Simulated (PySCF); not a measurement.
**At: dipole response in def2-TZVPPD with ECP60**

How polarisable is At at the levels listed below?

Method: unrestricted determinants in a Gaussian basis, no spin-orbit coupling in the energies. Code: PySCF 2.14.0.

### Step 1. The system

```
Element     : astatine (Z = 85)
Basis       : def2-TZVPPD with the def2 core potential (60 electrons) (7s6p4d2f, 59 functions)
Hamiltonian : scalar relativity through the core potential
State 1     : At: [Xe] 4f14 5d10 6s2 6p4 7s1, high-spin 4P determinant (an excited configuration)
Methods     : UHF, PBE, PBE0, B3LYP, wB97X-V
```

The outer shells:

At [Xe] 4f14 5d10 6s2 6p4 7s1
```
[Xe] core
4f [↑↓][↑↓][↑↓][↑↓][↑↓][↑↓][↑↓]
5d [↑↓][↑↓][↑↓][↑↓][↑↓]
6s [↑↓]
6p [↑↓][↑ ][↑ ]
7s [↑ ]
```

The runs were made by one driver on top of PySCF. The scripts below give each run's settings (the driver also hands on starting orbitals that pick excited configurations), and the logs come from the driver's own runs. The driver starts from symmetry-adapted Hartree-Fock orbitals, holds the occupation by maximum overlap and uses a logarithmic radial grid for functionals, so a plain start would take other cycles.

The integrals over 59 functions and the set-up took 0.66 s of CPU time.

### Step 2. At [Xe] 4f14 5d10 6s2 6p4 7s1, method by method

Level: UHF.

The input, input.py:

```python
from pyscf import gto, scf, dft, mp, cc
import basis_set_exchange as bse
txt = bse.get_basis("def2-TZVPPD", elements=["At"], fmt="nwchem", header=False)
cut = txt.index("\nECP")
mol = gto.M(atom="At 0 0 0", charge=0, spin=3, symmetry="D2h",
            basis=gto.basis.parse(txt[:cut]),
            ecp={"At": gto.basis.parse_ecp(txt[cut:])})
mf = scf.UHF(mol)
mf.irrep_nelec = {'Ag': (5, 4), 'B1g': (1, 1), 'B2g': (1, 1), 'B3g': (1, 1), 'B1u': (2, 1), 'B2u': (2, 2), 'B3u': (2, 1)}
mf.kernel()
```

The log of the run:

```text
damping factor = 0
level_shift factor = 0
DIIS = <class 'pyscf.scf.diis.CDIIS'>
diis_start_cycle = 1
diis_space = 10
diis_damp = 0
SCF conv_tol = 1e-09
SCF conv_tol_grad = None
number electrons alpha = 14  beta = 11
cycle= 1 E= -261.144857896535  delta_E= -0.00536  |g|= 0.0245  |ddm|= 0.137
cycle= 2 E= -261.14560811241  delta_E= -0.00075  |g|= 0.00966  |ddm|= 0.0657
cycle= 3 E= -261.14584215617  delta_E= -0.000234  |g|= 0.0022  |ddm|= 0.0636
cycle= 4 E= -261.145881611359  delta_E= -3.95e-05  |g|= 0.00102  |ddm|= 0.0337
cycle= 5 E= -261.145890807634  delta_E= -9.2e-06  |g|= 0.000408  |ddm|= 0.0191
cycle= 6 E= -261.145891931946  delta_E= -1.12e-06  |g|= 7.06e-05  |ddm|= 0.00875
cycle= 7 E= -261.145891941266  delta_E= -9.32e-09  |g|= 1.28e-05  |ddm|= 0.000509
cycle= 8 E= -261.145891941514  delta_E= -2.49e-10  |g|= 2.28e-06  |ddm|= 6.97e-05
converged SCF energy = -261.145891941514  <S^2> = 3.7583871  2S+1 = 4.0041913
```

CPU time 7.9 s on a shared host, the integrals not counted.

Orbital energies by shell (radii are means over both spins):

| shell | electrons | mean orbital energy (eV) | spread (eV) | rms radius (bohr) |
| --- | --- | --- | --- | --- |
| 5s α | 1 | -216.33 | 0 | 0.851 |
| 5s β | 1 | -215.86 | 0 | 0.851 |
| 5p α | 3 | -142.52 | 0.626 | 0.960 |
| 5p β | 3 | -142.15 | 0.154 | 0.960 |
| 5d α | 5 | -53.333 | 0.739 | 1.20 |
| 5d β | 5 | -52.908 | 0.376 | 1.20 |
| 6s α | 1 | -30.585 | 0 | 2.09 |
| 6s β | 1 | -25.867 | 0 | 2.09 |
| 6p α | 3 | -14.022 | 1.477 | 2.69 |
| 6p β | 1 | -11.951 | 0 | 2.69 |
| 7s α | 1 | -3.214 | 0 | 5.37 |

⟨S²⟩ = 3.758, ⟨L²⟩ = 2.11.

The driver then solved the coupled dipole response at imaginary frequencies: mean α = 375.7 bohr³ (xx, yy, zz: 433.2, 260.7, 433.2), C₆ = 4665 au for a like pair.

Energies and moments cover only the electrons outside the core potential. Spin-orbit coupling is strong in this species (close to jj coupling), so the high-spin LS determinant is a model state, not a physical level.

Level: PBE.

input.py, as changed from the run before:

```diff
@@ -7,3 +7,3 @@
             ecp={"At": gto.basis.parse_ecp(txt[cut:])})
-mf = scf.UHF(mol)
+mf = dft.UKS(mol, xc="PBE")
 mf.irrep_nelec = {'Ag': (5, 4), 'B1g': (1, 1), 'B2g': (1, 1), 'B3g': (1, 1), 'B1u': (2, 1), 'B2u': (2, 2), 'B3u': (2, 1)}
```

The log of the run:

```text
damping factor = 0
level_shift factor = 0
DIIS = <class 'pyscf.scf.diis.CDIIS'>
diis_start_cycle = 1
diis_space = 10
diis_damp = 0
SCF conv_tol = 1e-09
SCF conv_tol_grad = None
number electrons alpha = 14  beta = 11
XC functionals = PBE
    J. P. Perdew, K. Burke, and M. Ernzerhof.,  Phys. Rev. Lett. 77, 3865 (1996)
    J. P. Perdew, K. Burke, and M. Ernzerhof.,  Phys. Rev. Lett. 78, 1396 (1997)
    J. P. Perdew, K. Burke, and M. Ernzerhof.,  Phys. Rev. Lett. 77, 3865 (1996)
    J. P. Perdew, K. Burke, and M. Ernzerhof.,  Phys. Rev. Lett. 78, 1396 (1997)
cycle= 1 E= -262.262080948913  delta_E= -0.0111  |g|= 0.0225  |ddm|= 0.993
cycle= 2 E= -262.262352409441  delta_E= -0.000271  |g|= 0.013  |ddm|= 0.118
cycle= 3 E= -262.262421799526  delta_E= -6.94e-05  |g|= 0.00312  |ddm|= 0.0528
cycle= 4 E= -262.26242574146  delta_E= -3.94e-06  |g|= 0.000279  |ddm|= 0.00876
cycle= 5 E= -262.262426218826  delta_E= -4.77e-07  |g|= 4.51e-05  |ddm|= 0.00589
cycle= 6 E= -262.262426230379  delta_E= -1.16e-08  |g|= 7.2e-06  |ddm|= 0.00105
cycle= 7 E= -262.262426230416  delta_E= -3.76e-11  |g|= 5.92e-07  |ddm|= 4.74e-05
converged SCF energy = -262.262426230416  <S^2> = 3.7521094  2S+1 = 4.0010545
```

It used 24 s of CPU time after the integrals (shared host).

The driver then solved the coupled dipole response at imaginary frequencies: mean α = 260.0 bohr³ (xx, yy, zz: 292.1, 195.7, 292.1), C₆ = 3287 au for a like pair.

Level: PBE0.

input.py, as changed from the run before:

```diff
@@ -7,3 +7,3 @@
             ecp={"At": gto.basis.parse_ecp(txt[cut:])})
-mf = dft.UKS(mol, xc="PBE")
+mf = dft.UKS(mol, xc="PBE0")
 mf.irrep_nelec = {'Ag': (5, 4), 'B1g': (1, 1), 'B2g': (1, 1), 'B3g': (1, 1), 'B1u': (2, 1), 'B2u': (2, 2), 'B3u': (2, 1)}
```

The log of the run:

```text
damping factor = 0
level_shift factor = 0
DIIS = <class 'pyscf.scf.diis.CDIIS'>
diis_start_cycle = 1
diis_space = 10
diis_damp = 0
SCF conv_tol = 1e-09
SCF conv_tol_grad = None
number electrons alpha = 14  beta = 11
XC functionals = PBE0
    C. Adamo and V. Barone.,  J. Chem. Phys. 110, 6158 (1999)
    M. Ernzerhof and G. E. Scuseria.,  J. Chem. Phys. 110, 5029 (1999)
cycle= 1 E= -262.247397503353  delta_E= -0.00808  |g|= 0.0186  |ddm|= 0.734
cycle= 2 E= -262.247664133967  delta_E= -0.000267  |g|= 0.00935  |ddm|= 0.0688
cycle= 3 E= -262.247715759903  delta_E= -5.16e-05  |g|= 0.00226  |ddm|= 0.0407
cycle= 4 E= -262.24773154462  delta_E= -1.58e-05  |g|= 0.000703  |ddm|= 0.0213
cycle= 5 E= -262.247736709192  delta_E= -5.16e-06  |g|= 0.000214  |ddm|= 0.0165
cycle= 6 E= -262.247737210797  delta_E= -5.02e-07  |g|= 1.6e-05  |ddm|= 0.00661
cycle= 7 E= -262.247737211506  delta_E= -7.1e-10  |g|= 1.77e-06  |ddm|= 0.000225
converged SCF energy = -262.247737211506  <S^2> = 3.7528986  2S+1 = 4.0014491
```

It used 28 s of CPU time after the integrals (shared host).

The driver then solved the coupled dipole response at imaginary frequencies: mean α = 284.5 bohr³ (xx, yy, zz: 321.5, 210.6, 321.5), C₆ = 3662 au for a like pair.

Level: B3LYP.

input.py, as changed from the run before:

```diff
@@ -7,3 +7,3 @@
             ecp={"At": gto.basis.parse_ecp(txt[cut:])})
-mf = dft.UKS(mol, xc="PBE0")
+mf = dft.UKS(mol, xc="B3LYP")
 mf.irrep_nelec = {'Ag': (5, 4), 'B1g': (1, 1), 'B2g': (1, 1), 'B3g': (1, 1), 'B1u': (2, 1), 'B2u': (2, 2), 'B3u': (2, 1)}
```

The log of the run:

```text
damping factor = 0
level_shift factor = 0
DIIS = <class 'pyscf.scf.diis.CDIIS'>
diis_start_cycle = 1
diis_space = 10
diis_damp = 0
SCF conv_tol = 1e-09
SCF conv_tol_grad = None
number electrons alpha = 14  beta = 11
XC functionals = B3LYP
    P. J. Stephens, F. J. Devlin, C. F. Chabalowski, and M. J. Frisch.,  J. Phys. Chem. 98, 11623 (1994)
cycle= 1 E= -262.326497918847  delta_E= -0.00863  |g|= 0.0194  |ddm|= 0.793
cycle= 2 E= -262.32670665092  delta_E= -0.000209  |g|= 0.0107  |ddm|= 0.0658
cycle= 3 E= -262.326751144477  delta_E= -4.45e-05  |g|= 0.00187  |ddm|= 0.0385
cycle= 4 E= -262.326756216287  delta_E= -5.07e-06  |g|= 0.000369  |ddm|= 0.0118
cycle= 5 E= -262.326757362128  delta_E= -1.15e-06  |g|= 8.56e-05  |ddm|= 0.00773
cycle= 6 E= -262.326757430277  delta_E= -6.81e-08  |g|= 6.45e-06  |ddm|= 0.0023
cycle= 7 E= -262.326757430349  delta_E= -7.26e-11  |g|= 7.53e-07  |ddm|= 6.23e-05
converged SCF energy = -262.326757430349  <S^2> = 3.7518035  2S+1 = 4.0009017
```

CPU time 28 s on a shared host, the integrals not counted.

The response matrix is unstable for this state, so it gives no polarisability.

Energies and moments cover only the electrons outside the core potential. Spin-orbit coupling is strong in this species (close to jj coupling), so the high-spin LS determinant is a model state, not a physical level.

Level: wB97X-V.

input.py, as changed from the run before:

```diff
@@ -7,3 +7,3 @@
             ecp={"At": gto.basis.parse_ecp(txt[cut:])})
-mf = dft.UKS(mol, xc="B3LYP")
+mf = dft.UKS(mol, xc="WB97X_V")
 mf.irrep_nelec = {'Ag': (5, 4), 'B1g': (1, 1), 'B2g': (1, 1), 'B3g': (1, 1), 'B1u': (2, 1), 'B2u': (2, 2), 'B3u': (2, 1)}
```

The log of the run:

```text
damping factor = 0
level_shift factor = 0
DIIS = <class 'pyscf.scf.diis.CDIIS'>
diis_start_cycle = 1
diis_space = 10
diis_damp = 0
SCF conv_tol = 1e-09
SCF conv_tol_grad = None
number electrons alpha = 14  beta = 11
XC functionals = WB97X_V
    N. Mardirossian and M. Head-Gordon.,  Phys. Chem. Chem. Phys. 16, 9904-9924 (2014)
NLC functional = WB97X_V
cycle= 1 E= -262.20821851085  delta_E= -0.00785  |g|= 0.0194  |ddm|= 0.632
cycle= 2 E= -262.208571298088  delta_E= -0.000353  |g|= 0.00708  |ddm|= 0.0958
cycle= 3 E= -262.208657489675  delta_E= -8.62e-05  |g|= 0.00324  |ddm|= 0.0471
cycle= 4 E= -262.208702159065  delta_E= -4.47e-05  |g|= 0.00164  |ddm|= 0.029
cycle= 5 E= -262.208730354284  delta_E= -2.82e-05  |g|= 0.000561  |ddm|= 0.0332
cycle= 6 E= -262.208733655378  delta_E= -3.3e-06  |g|= 6.76e-05  |ddm|= 0.0137
cycle= 7 E= -262.208733679176  delta_E= -2.38e-08  |g|= 9.54e-06  |ddm|= 0.00121
cycle= 8 E= -262.20873367936  delta_E= -1.84e-10  |g|= 1.37e-06  |ddm|= 0.000123
converged SCF energy = -262.20873367936  <S^2> = 3.7521801  2S+1 = 4.0010899
```

CPU time 40 s on a shared host, the integrals not counted.

The driver then solved the coupled dipole response at imaginary frequencies: mean α = 311.9 bohr³ (xx, yy, zz: 352.5, 230.8, 352.5), C₆ = 3981 au for a like pair.

Radial density 4πr²ρ of At at UHF, valence electrons only:

| r (bohr) | density | spin density |
| --- | --- | --- |
| 0.00751 | 2.53e-05 | 0.000 |
| 0.0126 | 5.82e-05 | 0.000 |
| 0.0213 | 0.000109 | 0.000 |
| 0.0357 | 0.000182 | 0.000 |
| 0.0601 | 0.000306 | 0.000 |
| 0.101 | 0.00109 | 0.000 |
| 0.170 | 0.00980 | 0.000 |
| 0.286 | 0.190 | 0.003 |
| 0.481 | 5.20 | 0.085 |
| 0.809 | 24.2 | 0.122 |
| 1.36 | 10.5 | 0.314 |
| 2.29 | 3.42 | 1.063 |
| 3.85 | 0.734 | 0.441 |
| 6.48 | 0.171 | 0.165 |
| 10.9 | 0.000917 | 0.001 |

### Step 3. The response side by side

At [Xe] 4f14 5d10 6s2 6p4 7s1, in atomic units:

| method | mean α | C₆ (like pair) | S(−4) |
| --- | --- | --- | --- |
| UHF | 375.7 | 4665 | 261900 |
| PBE | 260.0 | 3287 | 90510 |
| PBE0 | 284.5 | 3662 | 111000 |
| wB97X-V | 311.9 | 3981 | 146200 |

α(iu) at wB97X-V:

| u (hartree) | α(iu) (bohr³) |
| --- | --- |
| 0 | 311.9 |
| 0.0500 | 153.4 |
| 0.100 | 75.11 |
| 0.200 | 37.78 |
| 0.300 | 26.22 |
| 0.500 | 15.94 |
| 0.750 | 10.09 |
| 1.00 | 7.067 |
| 1.50 | 4.167 |
| 2.00 | 2.832 |
| 3.00 | 1.609 |
| 5.00 | 0.7418 |

### Step 4. Summary of results

```
                          quantity                             value
α of At [Xe] 4f14 5d10 6s2 6p4 7s1  260.0 (PBE) to 375.7 (UHF) bohr³
```

**Reading.** A single London oscillator with the computed α and C₆ of At [Xe] 4f14 5d10 6s2 6p4 7s1 at UHF would have ω = 4 C₆ / (3 α²) = 0.0441 hartree. All values hold for this basis alone; no basis-set limit was taken.
